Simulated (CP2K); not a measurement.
# CH6AsB (SMILES B[AsH]C) at GFN0-xTB

What is the energy difference between two shapes of CH6AsB at GFN0-xTB? 

The calculation is run with CP2K 2026.2.

## 1. The system as given

CH6AsB has 9 atoms, charge 0, and is taken as a singlet. SMILES: `B[AsH]C`. The shape comes from GFN2-xTB, which is rough for such elements, and wasn't checked as a minimum.

Bond lengths: B1–As2 1.975 Å, As2–C3 1.988 Å, B1–H4 1.173 Å, B1–H5 1.171 Å, As2–H6 1.505 Å, C3–H7 1.090 Å, C3–H8 1.088 Å, C3–H9 1.089 Å. Some angles: B1–As2–C3 99.6°, B1–As2–H6 96.1°, C3–As2–H6 96.3°, As2–B1–H4 120.6°, As2–B1–H5 121.4°, As2–C3–H7 108.7°, As2–C3–H8 111.8°, As2–C3–H9 110.6°, H4–B1–H5 117.5°, H7–C3–H8 108.6°.

## 2. The energy at GFN0-xTB

Input file gas.inp:

```
&GLOBAL
    PROJECT_NAME gas
    RUN_TYPE ENERGY
    PRINT_LEVEL MEDIUM
&END GLOBAL
&FORCE_EVAL
    METHOD QUICKSTEP
    &DFT
        ! Quickstep
        &QS
            METHOD XTB
            EPS_DEFAULT 1.0E-10
            &XTB
                GFN_TYPE 0
                CHECK_ATOMIC_CHARGES F
            &END XTB
        &END QS
        ! cluster boundary conditions
        &POISSON
            PERIODIC NONE
            POISSON_SOLVER ANALYTIC
        &END POISSON
        &SCF
            SCF_GUESS ATOMIC
            EPS_SCF 1.0E-06
            MAX_SCF 150
            ADDED_MOS 2
            &DIAGONALIZATION
                ALGORITHM STANDARD
            &END DIAGONALIZATION
            &MIXING
                METHOD DIRECT_P_MIXING
                ALPHA 0.4
            &END MIXING
            &SMEAR ON
                METHOD FERMI_DIRAC
                ELECTRONIC_TEMPERATURE [K] 300
            &END SMEAR
        &END SCF
        ! extra output
        &PRINT
            &MOMENTS
                PERIODIC F
                REFERENCE COM
                MAX_MOMENT 1
            &END MOMENTS
            &MO ON
                ENERGIES T
                OCCUPATION_NUMBERS T
                NDIGITS 6
                &EACH
                    QS_SCF 0
                &END EACH
                ADD_LAST NUMERIC
            &END MO
            &HIRSHFELD OFF
            &END HIRSHFELD
        &END PRINT
    &END DFT
    &SUBSYS
        &CELL
            ABC 10.3 11.5 11.8
            PERIODIC NONE
        &END CELL
        &COORD
            SCALED T
            B    0.44023204   0.56877304   0.39574068
            As   0.47958252   0.56944435   0.55958220
            C    0.53779612   0.40573826   0.57821780
            H    0.38690291   0.48949043   0.35407203
            H    0.45777184   0.65106609   0.33931695
            H    0.61309709   0.62139913   0.54889407
            H    0.45329612   0.34893391   0.57343729
            H    0.60624272   0.38028957   0.51245678
            H    0.58329903   0.39342000   0.66068305
        &END COORD
    &END SUBSYS
&END FORCE_EVAL
```

Started as:

```console
$ OMP_NUM_THREADS=1 cp2k.psmp -i gas.inp -o gas.out
```

Output:

```text
CP2K| version string:                                       CP2K version 2026.2
[...]
 GLOBAL| Method name                                                        CP2K
[...]
 GLOBAL| Run type                                                         ENERGY
[...]
                             - Atoms:                                          9
[...]
                             - Spherical basis functions:                     29
[...]
 Number of electrons:                                                         18
[...]
  Fermi energy:                                                -0.30363205099787
[...]
 TB_DIPOLE| Moment [Debye]         -0.65838121      -0.29382934      -1.40893315
 TB_DIPOLE| Derivative [a.u.]       0.00000000       0.00000000       0.00000000
[...]
 ENERGY| Total FORCE_EVAL ( QS ) energy [hartree]             -9.222502761958385
[...]
```

Run time: 0.82 s. Hardware: 1 thread of Intel Xeon 6975P-C (Granite Rapids), shared host; peak memory 0.19 GiB.

## 3. The distorted shape, same level

Input file run.inp:

```
&GLOBAL
 PROJECT run
 RUN_TYPE ENERGY
 PRINT_LEVEL MEDIUM
&END

&FORCE_EVAL
 METHOD QUICKSTEP
 &DFT
  CHARGE 0
  MULTIPLICITY 1
  &QS
   METHOD XTB
   EPS_DEFAULT 1.0E-10
   &XTB
    GFN_TYPE 0
    CHECK_ATOMIC_CHARGES F
   &END
  &END
  &POISSON
   PERIODIC NONE
   POISSON_SOLVER ANALYTIC
  &END
  &SCF
   SCF_GUESS ATOMIC
   EPS_SCF 1.0E-06
   MAX_SCF 150
   ADDED_MOS 2
   &DIAGONALIZATION
    ALGORITHM STANDARD
   &END
   &MIXING
    METHOD DIRECT_P_MIXING
    ALPHA 0.4
   &END
   &SMEAR ON
    METHOD FERMI_DIRAC
    ELECTRONIC_TEMPERATURE [K] 300
   &END
  &END
  &PRINT
   &MOMENTS
    PERIODIC F
    REFERENCE COM
    MAX_MOMENT 1
   &END
   &MO ON
    ENERGIES T
    OCCUPATION_NUMBERS T
    NDIGITS 6
    &EACH
     QS_SCF 0
    &END
    ADD_LAST NUMERIC
   &END
   &HIRSHFELD OFF
   &END
  &END
 &END
 # atoms, cell and kinds
 &SUBSYS
  &CELL
   ABC [angstrom] 10.3 11.5 11.8
   PERIODIC NONE
  &END
  &COORD
   SCALED T
   B    0.44367005   0.57833848   0.39027835
   As   0.49552345   0.57087004   0.55364191
   C    0.54955617   0.39349761   0.57299894
   H    0.38921102   0.49223117   0.35450360
   H    0.45141500   0.65287857   0.34079064
   H    0.61078898   0.63240926   0.54738216
   H    0.45403587   0.34712143   0.56858758
   H    0.60788044   0.38560917   0.50109114
   H    0.58574316   0.41161483   0.65920936
  &END
 &END
&END
```

Started as:

```console
$ OMP_NUM_THREADS=1 cp2k.psmp -i run.inp -o run.out
```

Output:

```text
CP2K| version string:                                       CP2K version 2026.2
[...]
 GLOBAL| Method name                                                        CP2K
[...]
 GLOBAL| Run type                                                         ENERGY
[...]
                             - Atoms:                                          9
[...]
                             - Spherical basis functions:                     29
[...]
 Number of electrons:                                                         18
[...]
  Fermi energy:                                                -0.30731079016502
[...]
 TB_DIPOLE| Moment [Debye]         -0.12256297       0.30967866      -1.77233260
 TB_DIPOLE| Derivative [a.u.]       0.00000000       0.00000000       0.00000000
[...]
 ENERGY| Total FORCE_EVAL ( QS ) energy [hartree]             -9.182439526343702
[...]
```

Run time: 0.82 s. Hardware: 1 thread of Intel Xeon 6975P-C (Granite Rapids), shared host; peak memory 0.19 GiB.

## 4. Summary of results

At GFN0-xTB:

| quantity | value |
| --- | --- |
| first shape: total energy | -9.22250 Eh |
| first shape: dipole moment (from atomic charges alone) | 1.58 D |
| first shape: HOMO energy | -10.89 eV |
| first shape: LUMO energy | -7.37 eV |
| first shape: HOMO–LUMO gap | 3.52 eV |
| first shape: dispersion energy | -4.46 kJ/mol |
| distorted shape: total energy | -9.18244 Eh |
| distorted shape: dipole moment (from atomic charges alone) | 1.80 D |
| distorted shape: HOMO energy | -10.77 eV |
| distorted shape: LUMO energy | -7.47 eV |
| distorted shape: HOMO–LUMO gap | 3.30 eV |
| distorted shape: dispersion energy | -4.38 kJ/mol |
| energy change with the atoms displaced | 1.090 eV |

What this shows: With the atoms displaced the energy rises by 1.09 eV (25 kcal/mol). The first shape isn't relaxed at this level, so the change isn't measured from a minimum. The dipole (first shape) comes from point charges on the atoms alone, without atomic dipoles, so it is partial. The dipole (distorted shape) comes from point charges on the atoms alone, without atomic dipoles, so it is partial.
